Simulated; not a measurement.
# BeTe: one candidate of a structure search

The task: take a trial cell of BeTe to zero force and stress.

Program: an electronic-structure code. Level of theory: DFT PBE, scalar-relativistic, plane waves, PAW. These are calculated values, not measurements.

**1. The structure to begin with**

It takes space group Pmm2 (No. 25, orthorhombic). The conventional cell has a = 3.917 Å, b = 14.000 Å, c = 5.540 Å, α = 90.00°, β = 90.00°, γ = 90.00°. Be (site symmetry mm2) is surrounded by 2 Te at 2.40 Å. Te (site symmetry mm2) has 2 Be at 2.40 Å as nearest neighbours.

Structure file:

```cif
data_structure
_symmetry_space_group_name_H-M 'P 1'
_symmetry_Int_Tables_number 1
_cell_length_a 3.9174
_cell_length_b 5.5400
_cell_length_c 14.0000
_cell_angle_alpha 90.000
_cell_angle_beta 90.000
_cell_angle_gamma 90.000
_cell_volume 303.83
loop_
_atom_site_label
_atom_site_type_symbol
_atom_site_fract_x
_atom_site_fract_y
_atom_site_fract_z
_atom_site_occupancy
Be1 Be 0.50000 0.50010 0.50000 1
Te1 Te 0.00000 0.25010 0.50000 1
```

The cell is invented: thin slice cut from a crystal along (101). 


**2. Probe: one point on a coarse mesh**

File input.yaml:

```yaml
crystal:
  lattice:
    - [3.917372, 0.0, 0.0]
    - [0.0, 5.54, 0.0]
    - [0.0, 0.0, 14.0]
  atoms:
    - { symbol: Be, position: [0.5, 0.5001, 0.5] }
    - { symbol: Te, position: [0.0, 0.2501, 0.5] }
  periodic: [true, true, false]
basis:
  ecutwfc: 420
kpoints:
  mp_grid: { grid: [4, 4, 1] }
hamiltonian:
  xc: pbe
scf:
  occupations: { method: gaussian, width: 0.1 }
  lower_state_search: "off"
output:
  forces: true
  stress: true
  eigenvalues: true
```

Run with:

```sh
$ dft run input.yaml --threads 1 --pin off --max-ram 2048MiB --backend cpu --events-out ev --progress --plain --runs-dir out
```

The program printed, shortened:

```text
Warning: crystal.periodic: the lattice vector that does not repeat stood 0.000° off the slab's normal, 14.000 Å along it as the deck builds it. The run solves the slab on a vector along the normal, 23.800 Å long, with every atom where it was (on the deck's vector they left 14.00 Å outside [...]
Warning: RAYON_NUM_THREADS=1 ignored (pool sized by the plan → 1); use --threads N
[...]
Pseudopotentials: kind: paw
Pseudopotential: Be, paw, valence charge 2, recommended cutoff 420 eV (normal), Be.paw
Pseudopotential: Te, paw, valence charge 16, recommended cutoff 420 eV (normal), Te.paw
Functional definition: PBE
[...]
Crystal: 2 atoms, lattice volume = 516.513 Å³
Basis set: ecut = 420 eV, 10169 PW (Γ), exchange–correlation on 54×80×320 points (8 copies of the dense FFT grid, shifted against one another)
Bands: 13, of which v1, the nominal top of the filled ones, is band 9 counted from 1 (8 counted from 0)
Symmetry: 4 space group operations
Space group: Pmm2 (ITA 25), of the structure as read, at distance tolerance 8.0e-5 Å
k-points: 9 of 16 (time reversal used)
[...]
SCF iter   1: F=—  HF=-7071.363703 eV  |F-HF|=—  |Δ(HF+E_count)|=         —  Δρ=1.68e-3  dr2=6.12e-2  ethr=1.77e-3  ⟨swp⟩=11.1  Hψ=1072  notcnv=0
[...]
SCF iter   7: F=-7071.354513 eV  HF=-7071.354513 eV  |F-HF|=6.68e-9  |Δ(HF+E_count)|=   1.23e-8  Δρ=1.70e-6  dr2=2.11e-8  ethr=5.56e-10  ⟨swp⟩=12.1  Hψ=751  notcnv=0
[...]
SCF converged after 7 iterations
Free energy (F): -7071.354513 eV
[...]
E sigma→0 (E₀):  -7071.354513 eV
Fermi energy:    -4.857571 eV
[...]
--- Forces (eV/Å), atoms counted from 1 ---
  atom   1  Be     0.00000000    -2.00979618     0.00000000
  atom   2  Te     0.00000000     2.00963900     0.00000000
[...]
--- 2D stress c σ (N/m, compression-positive) ---
       -1.187208       0.000000       0.000000
        0.000000      -2.335039       0.000000
        0.000000       0.000000       0.000000
  P = ½ c Tr σ = -1.7611 N/m
--- Band table (eV; the first three rows and the last of 9) ---
  k-point 0: bands = ["-40.8862", "-40.8817", "-40.7770", "-40.7634", "-40.7443", "-15.5032", "-7.3000", "-6.5018", "-5.9833", "-4.3492", "-1.1611 (-1.1611°)", "-1.1344", "-0.5911"]
[...]
  ° read free of the cell's end (the report's vacuum.weakly_bound_levels)
```

Run time: 12 s. Hardware: 1 thread of Arm Neoverse N1, shared host; peak memory 0.48 GiB.

Read-out: largest force 2.01 eV/Å, gap on this mesh 0.85 eV. A cheap, loose relaxation comes first.

**3. A loose first relaxation**

input.yaml, as its differences from that of step 2:

```diff
@@ -22 +22,6 @@
   eigenvalues: true
+relax:
+  adjacent_minimum: "off"
+  f_tol: 0.04
+  max_steps: 70
+  cell: { stress_2d_tol: 0.16 }
```

Run with:

```sh
$ dft run input.yaml --threads 1 --pin off --max-ram 2048MiB --backend cpu --events-out ev --progress --plain --runs-dir out
```

The program printed, shortened:

```text
Warning: crystal.periodic: the lattice vector that does not repeat stood 0.000° off the slab's normal, 14.000 Å along it as the deck builds it. The run solves the slab on a vector along the normal, 23.800 Å long, with every atom where it was (on the deck's vector they left 14.00 Å outside [...]
Warning: RAYON_NUM_THREADS=1 ignored (pool sized by the plan → 1); use --threads N
[...]
Pseudopotentials: kind: paw
Pseudopotential: Be, paw, valence charge 2, recommended cutoff 420 eV (normal), Be.paw
Pseudopotential: Te, paw, valence charge 16, recommended cutoff 420 eV (normal), Te.paw
Functional definition: PBE
[...]
Crystal: 2 atoms, lattice volume = 516.513 Å³
Basis set: ecut = 420 eV, 10169 PW (Γ), exchange–correlation on 54×80×320 points (8 copies of the dense FFT grid, shifted against one another)
Bands: 13, of which v1, the nominal top of the filled ones, is band 9 counted from 1 (8 counted from 0)
Symmetry: 4 space group operations
Space group: Pmm2 (ITA 25), of the structure as read, at distance tolerance 8.0e-5 Å
[...]
SCF converged after 5 iterations
Free energy (F): -7071.781180 eV
[...]
E sigma→0 (E₀):  -7071.781180 eV
Fermi energy:    -4.700106 eV
[...]
--- Forces (eV/Å), atoms counted from 1 ---
  atom   1  Be     0.00000000    -0.01366547     0.00000000
  atom   2  Te     0.00000000     0.01367583     0.00000000
[...]
--- 2D stress c σ (N/m, compression-positive) ---
       -0.035132       0.000000       0.000000
        0.000000      -0.065150       0.000000
        0.000000       0.000000       0.000000
  P = ½ c Tr σ = -0.0501 N/m
--- Band table (eV; the first three rows and the last of 9) ---
  k-point 0: bands = ["-41.0291", "-41.0086", "-40.9350", "-40.8920", "-40.8878", "-15.8136", "-7.5238", "-6.9574", "-6.7906", "-3.0548", "-2.0511", "-0.5252", "-0.4347"]
[...]
--- Relaxed structure (5 steps of the walk, 5 accepted, 1 SCFs on fresh bases) ---
  F+E_penalty+E_count = -7071.78118005 eV   max|allowed force component| = 1.367e-2 eV/Å   (the final SCF, on the basis selected at the relaxed cell)
  cell:  # Å, volume = 531.7833 Å³
    - [4.071732298810927, 0.0, 0.0]
    - [0.0, 5.487550012943996, 0.0]
    - [0.0, 0.0, 23.8]
  atoms:
    - { symbol: Be, position: [0.5, 0.45704867712204084, 0.29411764705882343] }
    - { symbol: Te, position: [0.0, 0.2931513228779592, 0.29411764705882343] }
```

Run time: 76 s. Hardware: 1 thread of Arm Neoverse N1, shared host; peak memory 0.52 GiB.

The steps of the relaxation:

```tsv
step	energy from step 1 (eV/cell)	largest force component (eV/Å)	area (Å²)
1	0.0000	2.0097	21.702
2	-0.3932	0.0378	21.644
3	-0.4175	0.0769	22.008
4	-0.4262	0.0417	22.333
5	-0.4265	0.0135	22.344
6	-0.4267	0.0137	22.344
```

Step 1 is the start. The plane-wave basis is chosen anew at step 6, where the geometry repeats and the energy can jump. The program itself set the box along c to 23.8 Å, to cut off the images.

```tsv
	before	after
a (Å)	3.917	4.072
b (Å)	5.540	5.488
γ (°)	90.0	90.0
area (Å²/atom)	10.85	11.17
thickness between outermost nuclei (Å)	0.00	0.00
shortest distance (Å)	2.399	2.226
layer group	pm2m (No. 27)	pm2m (No. 27)
```

**4. Full relaxation**

The end of the coarse run is the new start.

File input.yaml:

```yaml
crystal:
  lattice:
    - [4.0717322988, 0.0, 0.0]
    - [0.0, 5.4875500129, 0.0]
    - [0.0, 0.0, 23.8]
  atoms:
    - { symbol: Be, position: [0.5, 0.4570486771, 0.2941176471] }
    - { symbol: Te, position: [0.0, 0.2931513229, 0.2941176471] }
  periodic: [true, true, false]
basis:
  ecutwfc: 420
kpoints:
  mp_grid: { grid: [8, 6, 1] }
hamiltonian:
  xc: pbe
scf:
  occupations: { method: gaussian, width: 0.02 }
output:
  forces: true
  stress: true
  eigenvalues: true
  write_density: true
  write_potential: true
  elf: true
  volumetric_format: npy
relax:
  adjacent_minimum: "off"
  f_tol: 0.01
  max_steps: 80
  cell: { stress_2d_tol: 0.02 }
```

Run with:

```sh
$ dft run input.yaml --threads 1 --pin off --max-ram 2048MiB --backend cpu --events-out ev --progress --plain --runs-dir out
```

The program printed, shortened:

```text
Warning: RAYON_NUM_THREADS=1 ignored (pool sized by the plan → 1); use --threads N
[...]
Pseudopotentials: kind: paw
Pseudopotential: Be, paw, valence charge 2, recommended cutoff 420 eV (normal), Be.paw
Pseudopotential: Te, paw, valence charge 16, recommended cutoff 420 eV (normal), Te.paw
Functional definition: PBE
[...]
Crystal: 2 atoms, lattice volume = 531.783 Å³
Basis set: ecut = 420 eV, 10433 PW (Γ), exchange–correlation on 60×80×320 points (8 copies of the dense FFT grid, shifted against one another)
Bands: 13, of which v1, the nominal top of the filled ones, is band 9 counted from 1 (8 counted from 0)
Symmetry: 4 space group operations
Space group: Pmm2 (ITA 25), of the structure as read, at distance tolerance 8.1e-5 Å
k-points: 20 of 48 (time reversal used)
[...]
SCF iter   1: F=—  HF=-7071.802932 eV  |F-HF|=—  |Δ(HF+E_count)|=         —  Δρ=1.50e-3  dr2=3.73e-2  ethr=1.77e-3  ⟨swp⟩=12.1  Hψ=2491  notcnv=0
[...]
WARN: The output density's exchange-correlation potential varies sharply where the density is thin. Do not read a vacuum level from v_tot or v_xc, or from such a field of the output density. On a cell that repeats whose density bears no net charge and no dipole along the vacuum's axis use [...]
SCF converged after 7 iterations
Free energy (F): -7071.804720 eV
[...]
E sigma→0 (E₀):  -7071.804720 eV
Fermi energy:    -4.882503 eV
[...]
--- Forces (eV/Å), atoms counted from 1 ---
  atom   1  Be    -0.00000000    -0.00332905    -0.00000000
  atom   2  Te    -0.00000000     0.00333271    -0.00000000
[...]
--- 2D stress c σ (N/m, compression-positive) ---
        0.004003       0.000000       0.000000
        0.000000      -0.009873       0.000000
        0.000000       0.000000       0.000000
  P = ½ c Tr σ = -0.0029 N/m
--- Band table (eV; the first three rows and the last of 20) ---
  k-point 0: bands = ["-41.0741", "-41.0573", "-40.9823", "-40.9408", "-40.9369", "-15.9164", "-7.4859", "-6.9139", "-6.6375", "-3.3468", "-2.0336", "-0.6547", "-0.3511"]
[...]
--- Relaxed structure (9 steps of the walk, 9 accepted, 1 SCFs on fresh bases) ---
  F+E_penalty+E_count = -7071.80471953 eV   max|allowed force component| = 3.331e-3 eV/Å   (the final SCF, on the basis selected at the relaxed cell)
  cell:  # Å, volume = 458.9396 Å³
    - [4.039643601334188, 0.0, 0.0]
    - [0.0, 4.773484208977714, 0.0]
    - [0.0, 0.0, 23.8]
  atoms:
    - { symbol: Be, position: [0.49999999999999994, 0.4735553730963666, 0.2941176471] }
    - { symbol: Te, position: [0.0, 0.2766446269036335, 0.2941176471] }
```

Wall time 5 min (1 thread of Arm Neoverse N1, shared host); peak memory 0.62 GiB.

The steps of the relaxation:

```tsv
step	energy from step 1 (eV/cell)	largest force component (eV/Å)	area (Å²)
1	0.0000	0.0045	22.344
2	-0.0002	0.0010	22.289
3	-0.0007	0.0008	22.105
4	-0.0011	0.0123	21.920
5	-0.0030	0.0272	21.053
6	-0.0056	0.0707	19.907
7	-0.0079	0.0674	18.835
8	-0.0095	0.0020	19.040
9	-0.0095	0.0033	19.283
10	-0.0090	0.0033	19.283
```

Step 1 is the start. The plane-wave basis is chosen anew at step 10, where the geometry repeats and the energy can jump.

```tsv
	before	after
a (Å)	4.072	4.040
b (Å)	5.488	4.773
γ (°)	90.0	90.0
area (Å²/atom)	11.17	9.64
thickness between outermost nuclei (Å)	0.00	0.00
shortest distance (Å)	2.226	2.228
layer group	pm2m (No. 27)	pm2m (No. 27)
```

Density in a lattice plane of the grid's cell (edges 4.04 and 4.77 Å, at 0.294 of the third edge), which holds Be and Te.

Ten even steps from '0' (0.01 e/Å³) to '9' (16.47 e/Å³):
```
00000000000000000000
00000000000000000000
00000000000000000000
00000000000000000000
00000000000000000000
00000000000000000000
00000000000000000000
00000000000000000000
00000000000000000000
00000000000000000000
00000000000000000000
22100000000000000012
65310000000000000135
98520000000000000258
98520000000000000258
65310000000000000135
22100000000000000012
00000000000000000000
00000000000000000000
00000000000000000000
```
Columns run along the first of these edges and rows up along the second, over one cell in 20 and 20 even steps from the bottom left corner. Atoms in the plane (fractional): Be at (0.50, 0.47), Te at (0.00, 0.28).

ELF in the same plane.

Ten even steps from ' ' (0.00) to '@' (0.89):
```
%%%%####**==::..          ..::==**####%%
++++==--::..                  ..::--==++
......                              ....
                                        
        ..........................      
::::::--====++==--::..::--==++====--::::
====++**######**==......==**######**++==
++****##%%@@@@##--      --##@@@@%%##****
****##%%@@@@@@%%--      --%%@@@@@@%%##**
==++**##@@@@@@%%--      --%%@@@@@@##**++
====++**%%@@@@%%==      ==%%@@@@%%**++==
::::--++**%%@@@@++..  ..++@@@@%%**++--::
    ..--++##%%%%**::..::**%%%%##++--..  
::    ::++**##%%**--::--**%%##**++::    
      ::==**####++--::--++####**==::    
    ..==++******==::..::==******++==..  
::--==++******++--......--++******++==--
++++****####**==::..  ..::==**####****++
######%%%%##**--..      ..--**##%%%%####
%%%%%%%%##**==::..      ..::==**##%%%%%%
```
Columns run along the first of these edges and rows up along the second, over one cell in 20 and 20 even steps from the bottom left corner. Atoms in the plane (fractional): Be at (0.50, 0.47), Te at (0.00, 0.28).

Both are smooth fields of the valence electrons: close to the nuclei they are not physical.

The highest ELF values outside the cores: 0.90 beside Be, off the lines to its neighbours, 0.9 Å from Be; 0.83 beside Te, off the lines to its neighbours, 1.5 Å from Te.

(Continued in part 2 of 2.)
